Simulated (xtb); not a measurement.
# CH3Cl2ISi (SMILES C[Si](Cl)(Cl)I) at GFN1-xTB

What is the vertical singlet–triplet gap of CH3Cl2ISi at GFN1-xTB? 

The results are computed with xtb 6.7.1.

17 further runs of the same task are left out: 17 set aside as unsound or not needed.

### 1 The system as given

CH3Cl2ISi: 8 atoms, total charge 0, spin state singlet. As SMILES, `C[Si](Cl)(Cl)I`. Geometry: relaxed at PBE0-D4/def2-TZVP.

Bond lengths: C1–Si2 1.845 Å, Si2–Cl3 2.042 Å, Si2–Cl4 2.042 Å, Si2–I5 2.430 Å, C1–H6 1.092 Å, C1–H7 1.092 Å, C1–H8 1.091 Å. Some angles: C1–Si2–Cl3 110.2°, C1–Si2–Cl4 110.1°, C1–Si2–I5 110.9°, Cl3–Si2–Cl4 108.0°, Cl3–Si2–I5 108.8°, Cl4–Si2–I5 108.8°, Si2–C1–H6 109.6°, Si2–C1–H7 109.9°, Si2–C1–H8 110.0°, H6–C1–H7 109.1°.

### 2 Energy and forces at GFN1-xTB

File input.inp:

```
$chrg 0
$spin 0
$end
```

File in.coord:

```
$coord angs
    -0.7181000    -0.3052000     0.7143000  C
     0.5471000     0.1433000    -0.5515000  Si
     2.2869000    -0.8658000    -0.1959000  Cl
    -0.1108000    -0.3693000    -2.4159000  Cl
     1.0037000     2.5294000    -0.5108000  I
    -0.9082000    -1.3803000     0.6777000  H
    -1.6488000     0.2296000     0.5161000  H
    -0.3597000    -0.0388000     1.7102000  H
$end
```

Launch:

```
xtb in.coord --input input.inp --json --gfn1 --grad | tee xtb.out
```

What it wrote:

```text
* xtb version 6.7.1
[...]
[WARNING] Please study the warnings concerning your input carefully
-1- prog_main_parseArguments: The use of '--gfn1' is discouraged, please use '--gfn 1' next time
########################################################################
[...]
          :  # basis functions                  50          :
[...]
          :  # electrons                        32          :
[...]
          :  Hamiltonian                  GFN1-xTB          :
[...]
          :  net charge                          0          :
          :  unpaired electrons                  0          :
[...]
   *** convergence criteria satisfied after 11 iterations ***
[...]
         ::                     SUMMARY                     ::
         :::::::::::::::::::::::::::::::::::::::::::::::::::::
         :: total energy             -18.235652200650 Eh    ::
         :: gradient norm              0.040466940720 Eh/a0 ::
         :: HOMO-LUMO gap              6.733977257788 eV    ::
         ::.................................................::
         :: SCC energy               -18.337336130317 Eh    ::
         :: -> electrostatic           0.003414894978 Eh    ::
         :: repulsion energy           0.106269331288 Eh    ::
         :: dispersion energy         -0.004585401620 Eh    ::
         :: halogen bond corr.         0.000000000000 Eh    ::
         :: add. restraining           0.000000000000 Eh    ::
         :: total charge              -0.000000000000 e     ::
         :::::::::::::::::::::::::::::::::::::::::::::::::::::
[...]
        16        2.0000           -0.4246982             -11.5566 (HOMO)
        17                         -0.1772291              -4.8227 (LUMO)
[...]
     #   Z sym  total        # sym  WBO       # sym  WBO       # sym  WBO
 ---------------------------------------------------------------------------
     1   6      3.957 --     2      1.024     8      0.945     7      0.945
                             6      0.943
     2  14      5.071 --     5      1.323     4      1.296     3      1.296
                             1      1.024
     3  17      1.393 --     2      1.296
     4  17      1.393 --     2      1.296
     5  53      1.443 --     2      1.323
     6   1      1.001 --     1      0.943
     7   1      1.003 --     1      0.945
     8   1      1.003 --     1      0.945
 ---------------------------------------------------------------------------
[...]
          | TOTAL ENERGY              -18.235652200650 Eh   |
          | GRADIENT NORM               0.040466940720 Eh/α |
          | HOMO-LUMO GAP               6.733977257788 eV   |
           -------------------------------------------------
[...]
```

Standard error:

```text
normal termination of xtb
```

Run time: 0.043 s. Hardware: 1 thread of Arm Neoverse N1, shared host.

### 3 The triplet, same level

File detailed.inp:

```
$chrg 0
$spin 2
$end
```

File coord:

```
$coord
     -1.357012330094     -0.576744413236      1.349831370820  c
      1.033869162783      0.270797753659     -1.042183957731  si
      4.321614674407     -1.636124878701     -0.370197347814  cl
     -0.209381654609     -0.697875857824     -4.565389344483  cl
      1.896718111287      4.779873259628     -0.965272104459  i
     -1.716249266385     -2.608388969821      1.280667394659  h
     -3.115780434283      0.433881118214      0.975287652919  h
     -0.679734487028     -0.073321373635      3.231809618335  h
$end
```

Launch:

```
xtb coord --json --grad --gfn 1 -I detailed.inp | tee out.txt
```

What it wrote:

```text
* xtb version 6.7.1
[...]
          :  # basis functions                  50          :
[...]
          :  # electrons                        32          :
[...]
          :  Hamiltonian                  GFN1-xTB          :
[...]
          :  net charge                          0          :
          :  unpaired electrons                  2          :
[...]
   *** convergence criteria satisfied after 16 iterations ***
[...]
         ::                     SUMMARY                     ::
         :::::::::::::::::::::::::::::::::::::::::::::::::::::
         :: total energy             -17.985936257570 Eh    ::
         :: gradient norm              0.113396219214 Eh/a0 ::
         :: HOMO-LUMO gap              0.805414217986 eV    ::
         ::.................................................::
         :: SCC energy               -18.087620187234 Eh    ::
         :: -> electrostatic           0.002863732629 Eh    ::
         :: repulsion energy           0.106269331284 Eh    ::
         :: dispersion energy         -0.004585401620 Eh    ::
         :: halogen bond corr.         0.000000000000 Eh    ::
         :: add. restraining           0.000000000000 Eh    ::
         :: total charge              -0.000000000565 e     ::
         :::::::::::::::::::::::::::::::::::::::::::::::::::::
[...]
        17        1.0000           -0.1835832              -4.9956 (HOMO)
        18        0.0000           -0.1539847              -4.1901 (LUMO)
[...]
     #   Z sym  total        # sym  WBO       # sym  WBO       # sym  WBO
 ---------------------------------------------------------------------------
     1   6      3.839 --     8      0.947     7      0.947     6      0.935
                             2      0.908
     2  14      4.819 --     4      1.277     3      1.277     5      1.220
                             1      0.908
     3  17      1.413 --     2      1.277
     4  17      1.413 --     2      1.277
     5  53      1.481 --     2      1.220
     6   1      0.994 --     1      0.935
     7   1      1.017 --     1      0.947
     8   1      1.017 --     1      0.947
 ---------------------------------------------------------------------------
[...]
          | TOTAL ENERGY              -17.985936257570 Eh   |
          | GRADIENT NORM               0.113396219214 Eh/α |
          | HOMO-LUMO GAP               0.805414217986 eV   |
           -------------------------------------------------
[...]
```

Standard error:

```text
normal termination of xtb
```

Run time: 0.053 s. Hardware: 1 thread of Arm Neoverse N1, shared host.

### 4 Results

At GFN1-xTB:

```
                                        quantity          value
                           singlet: total energy   -18.23565 Eh
                          singlet: dipole moment         2.30 D
                            singlet: HOMO energy      -11.56 eV
                            singlet: LUMO energy       -4.82 eV
                          singlet: HOMO–LUMO gap        6.73 eV
                      singlet: dispersion energy  -12.04 kJ/mol
               singlet: largest force on an atom     1.763 eV/Å
                           triplet: total energy   -17.98594 Eh
                          triplet: dipole moment         3.27 D
            triplet: HOMO energy (partly filled)       -5.00 eV
                            triplet: LUMO energy       -4.19 eV
                      triplet: dispersion energy  -12.04 kJ/mol
               triplet: largest force on an atom     4.729 eV/Å
vertical energy of the triplet above the singlet       6.795 eV
```

**Reading.** The method runs without spin polarisation, so open shells lack the exchange term that lowers high spin: such gaps come out too high and can have the wrong sign. The largest force (singlet) is 1.76 eV/Å: the shape isn't a stationary point for this species at this level. At this shape the triplet lies 6.80 eV (656 kJ/mol) above the singlet. Mulliken charges (triplet) run from -0.14 on C1 to +0.28 on Si2.
